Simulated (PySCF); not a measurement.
# NEVPT2(2,2)/STO-6G run of NBrO (nitrosyl bromide)

Aim: the energy change on altering one bond length of NBrO (nitrosyl bromide) at NEVPT2(2,2)/STO-6G, from 2 runs. The job is set up through a Python script.

The calculation is run with PySCF 2.14.0.

12 further runs of the same task are left out: 5 that didn't finish, 7 set aside as unsound or not needed.

## 1. The structure to begin with

NBrO has 3 atoms, charge 0, and is taken as a singlet. As SMILES, `O=NBr`. Geometry: relaxed at GFN2-xTB.

Bond lengths: O1–N2 1.157 Å, N2–Br3 1.983 Å. Angles: O1–N2–Br3 116.9°.

## 2. The energy at NEVPT2(2,2)/STO-6G

input.py reads:

```python
import numpy
from pyscf import gto, scf, mp, mcscf, mrpt

mol = gto.M(
    atom='''
O      0.940720    -0.638530     0.448830
N     -0.074760    -0.582070    -0.103500
Br    -0.865960     1.220600    -0.345330
''',
    max_memory=1860,
    verbose=4,
    basis='sto-6g',
)

calc0 = mol.RHF()
calc0.conv_tol = 1e-10
calc0.kernel()
if not calc0.converged:
    calc0 = calc0.newton().run(calc0.mo_coeff, calc0.mo_occ)

pt = mp.MP2(scf.addons.convert_to_uhf(calc0)).run()
noons, natorbs = mcscf.addons.make_natural_orbitals(pt)
print('natural occupations', numpy.round(noons[:40], 4))
cas = mcscf.CASSCF(calc0, 2, 2)
cas.fix_spin_(ss=0.0)
cas.natorb = True
cas.kernel(natorbs)
e_pt2 = mrpt.NEVPT(cas).kernel()
e_final = cas.e_tot + e_pt2
print('E = %.10f Eh' % e_final)
```

Started as:

```bash
$ OMP_NUM_THREADS=1 python input.py
```

Output:

```text
PySCF version 2.14.0

[INPUT] num. atoms = 3
[INPUT] num. electrons = 50
[INPUT] charge = 0
[INPUT] spin (= nelec alpha-beta = 2S) = 0
[INPUT] symmetry False subgroup None
[INPUT] Mole.unit = angstrom
[INPUT] Symbol           X                Y                Z      unit          X                Y                Z       unit  Magmom
[INPUT]  1 O      0.940720000000  -0.638530000000   0.448830000000 AA    1.777703159901  -1.206646822319   0.848165776489 Bohr   0.0
[INPUT]  2 N     -0.074760000000  -0.582070000000  -0.103500000000 AA   -0.141275925072  -1.099952885326  -0.195586653892 Bohr   0.0
[INPUT]  3 Br    -0.865960000000   1.220600000000  -0.345330000000 AA   -1.636427234828   2.306599707644  -0.652579122596 Bohr   0.0

nuclear repulsion = 145.618835898506
number of shells = 14
number of NR pGTOs = 168
number of NR cGTOs = 28
basis = sto-6g
ecp = {}

******** <class 'pyscf.scf.hf.RHF'> ********
method = RHF
initial guess = minao
damping factor = 0
level_shift factor = 0
DIIS = <class 'pyscf.scf.diis.CDIIS'>
diis_start_cycle = 1
diis_space = 8
diis_damp = 0
SCF conv_tol = 1e-10
SCF conv_tol_grad = None
SCF max_cycles = 50
direct_scf = True
direct_scf_tol = 1e-13
Set gradient conv threshold to 1e-05
Initial guess from minao.
init E= -2685.5154721328
  HOMO = -0.386316593793095  LUMO = -0.101099071835691  gap/eV = 7.76116
cycle= 1 E= -2688.1984476695  delta_E= -2.68  |g|= 0.457  |ddm|= 2.77
  HOMO = -0.216656439431936  LUMO = -0.0107683689885684  gap/eV = 5.60250
[... 21 lines left out ...]
converged SCF energy = -2688.35992313907
[... 33 lines left out ...]
sorting_mo_energy = False
[... 16 lines left out ...]
macro iter   2 (  3 JK    1 micro), CASSCF E = -2688.41416659006  dE = -4.13665475e-08  S^2 = 0.0000000
               |grad[o]|=0.000291  |grad[c]|=6.51e-05  |ddm|=0.000146  |maxRot[o]|=0.000279
1-step CASSCF converged in   2 macro ( 13 JK   5 micro) steps
CASSCF canonicalization
Natural occ [1.87531454 0.12468546]
Natural orbital (expansion on meta-Lowdin AOs) in CAS space
               #1        #2
0 O 1s           0.00000  -0.00000
0 O 2s           0.00000  -0.00000
0 O 2px         -0.35050   0.32732
[... 24 lines of this table left out ...]
2 Br 3dx2-y2     0.00061   0.00078
<CAS-nat-orb|mo-hf>  25     22       0.97704407
<CAS-nat-orb|mo-hf>  26     26       0.99950905
CASSCF energy = -2688.41416659006
CASCI E = -2688.41416659006  E(CI) = -1.85865717848765  S^2 = 0.0000000

******** <class 'pyscf.mrpt.nevpt2.NEVPT'> ********
NEVPT2 (1e+1e, 2o), ncore = 24, nvir = 2
root = 0
Natural occ [1.87531454 0.12468546]
Natural orbital (expansion on meta-Lowdin AOs) in CAS space
               #1        #2
0 O 1s           0.00000  -0.00000
0 O 2s           0.00000  -0.00000
0 O 2px         -0.35050   0.32732
[... 24 lines of this table left out ...]
2 Br 3dx2-y2     0.00061   0.00078
<CAS-nat-orb|mo-hf>  25     22       0.97704407
<CAS-nat-orb|mo-hf>  26     26       0.99950905
Sr    (-1)',   E = -0.00000000000000
Si    (+1)',   E = 0.00000000000447
Sijrs (0)  ,   E = -0.04791833869976
Sijr  (+1) ,   E = -0.00319433924989
Srsi  (-1) ,   E = -0.00000515293117
Srs   (-2) ,   E = -0.00017444031746
Sij   (+2) ,   E = -0.00275483348987
Sir   (0)' ,   E = -0.03441547396103
Nevpt2 Energy = -0.088462578644711
E = -2688.5026291687 Eh
```

Wall time 1.6 s (1 thread of AMD EPYC 7R43 (Zen 3), shared host); peak memory 0.12 GiB.

## 3. The distorted shape

run.py reads:

```python
import numpy
from pyscf import gto, scf, mp, mcscf, mrpt

molecule = gto.M(
    atom=[
    ('O', (1.573672, -2.080647, 0.642291)),
    ('N', (0.558192, -2.024187, 0.089961)),
    ('Br', (-0.865960, 1.220600, -0.345330)),
],
    spin=0,
    verbose=3,
    basis='sto-6g',
    charge=0,
    max_memory=1860,
)

mf = scf.RHF(molecule)
mf.conv_tol = 1e-10
mf.kernel()
if not mf.converged:
    mf = mf.newton().run(mf.mo_coeff, mf.mo_occ)

pt = mp.MP2(scf.addons.convert_to_uhf(mf)).run()
noons, natorbs = mcscf.addons.make_natural_orbitals(pt)
print('natural occupations', numpy.round(noons[:40], 4))
cas = mcscf.CASSCF(mf, 2, 2)
cas.fix_spin_(ss=0.0)
cas.natorb = True
cas.kernel(natorbs)
e_pt2 = mrpt.NEVPT(cas).kernel()
e_final = cas.e_tot + e_pt2
print(f'total energy: {e_final:.8f} hartree')
```

Started as:

```bash
$ OMP_NUM_THREADS=1 python run.py
```

Output:

```text
converged SCF energy = -2688.16966880723
E(UMP2) = -2688.47289831385  E_corr = -0.303229506616762
E(SCS-UMP2) = -2688.49514585333  E_corr = -0.325477046091716
natural occupations [2.     2.     2.     2.     2.     2.     2.     2.     2.     2.
 2.     2.     2.     2.     2.     2.     1.9987 1.9984 1.9978 1.9959
 1.9919 1.9694 1.9427 1.9245 1.0967 0.967  0.0849 0.0319]
CASSCF energy = -2688.36651450600
CASCI E = -2688.36651450600  E(CI) = -0.889952136727970  S^2 = 0.0000000
Sr    (-1)',   E = -0.00000000000000
Si    (+1)',   E = -0.00000000000006
Sijrs (0)  ,   E = -0.07943787062564
Sijr  (+1) ,   E = -0.04148892760443
Srsi  (-1) ,   E = -0.00000506976860
Srs   (-2) ,   E = -0.00000000426720
Sij   (+2) ,   E = -0.00000339501762
Sir   (0)' ,   E = -0.00117842842775
Nevpt2 Energy = -0.122113695711287
total energy: -2688.48862820 hartree
```

It took 1.4 s on 1 thread of AMD EPYC 7R43 (Zen 3), shared host; peak memory 0.12 GiB.

## 4. Outcome

Level: NEVPT2(2,2)/STO-6G.

| quantity | value |
| --- | --- |
| first shape: total energy | -2688.50263 Eh |
| first shape: dipole moment (Hartree–Fock density) | 0.82 D |
| first shape: HOMO energy (Hartree–Fock orbitals) | -8.51 eV |
| first shape: LUMO energy (Hartree–Fock orbitals) | 4.74 eV |
| first shape: HOMO–LUMO gap (Hartree–Fock orbitals) | 13.24 eV |
| distorted shape: total energy | -2688.48863 Eh |
| distorted shape: dipole moment (Hartree–Fock density) | 5.89 D |
| distorted shape: HOMO energy (Hartree–Fock orbitals) | -4.48 eV |
| distorted shape: LUMO energy (Hartree–Fock orbitals) | -0.80 eV |
| distorted shape: HOMO–LUMO gap (Hartree–Fock orbitals) | 3.68 eV |
| energy change with the N2–Br3 bond stretched from 1.983 to 3.570 Å | 0.381 eV |

In words: With the N2–Br3 bond stretched from 1.983 to 3.570 Å the energy rises by 0.38 eV (8.8 kcal/mol). The first shape isn't relaxed at this level, so the change isn't measured from a minimum. A restricted reference can't describe the breaking bond well at this length. The minimal basis adds a large error of its own. Mulliken charges (first shape) of the mean-field density run from -0.05 on O1 to +0.08 on N2; they depend strongly on the basis.
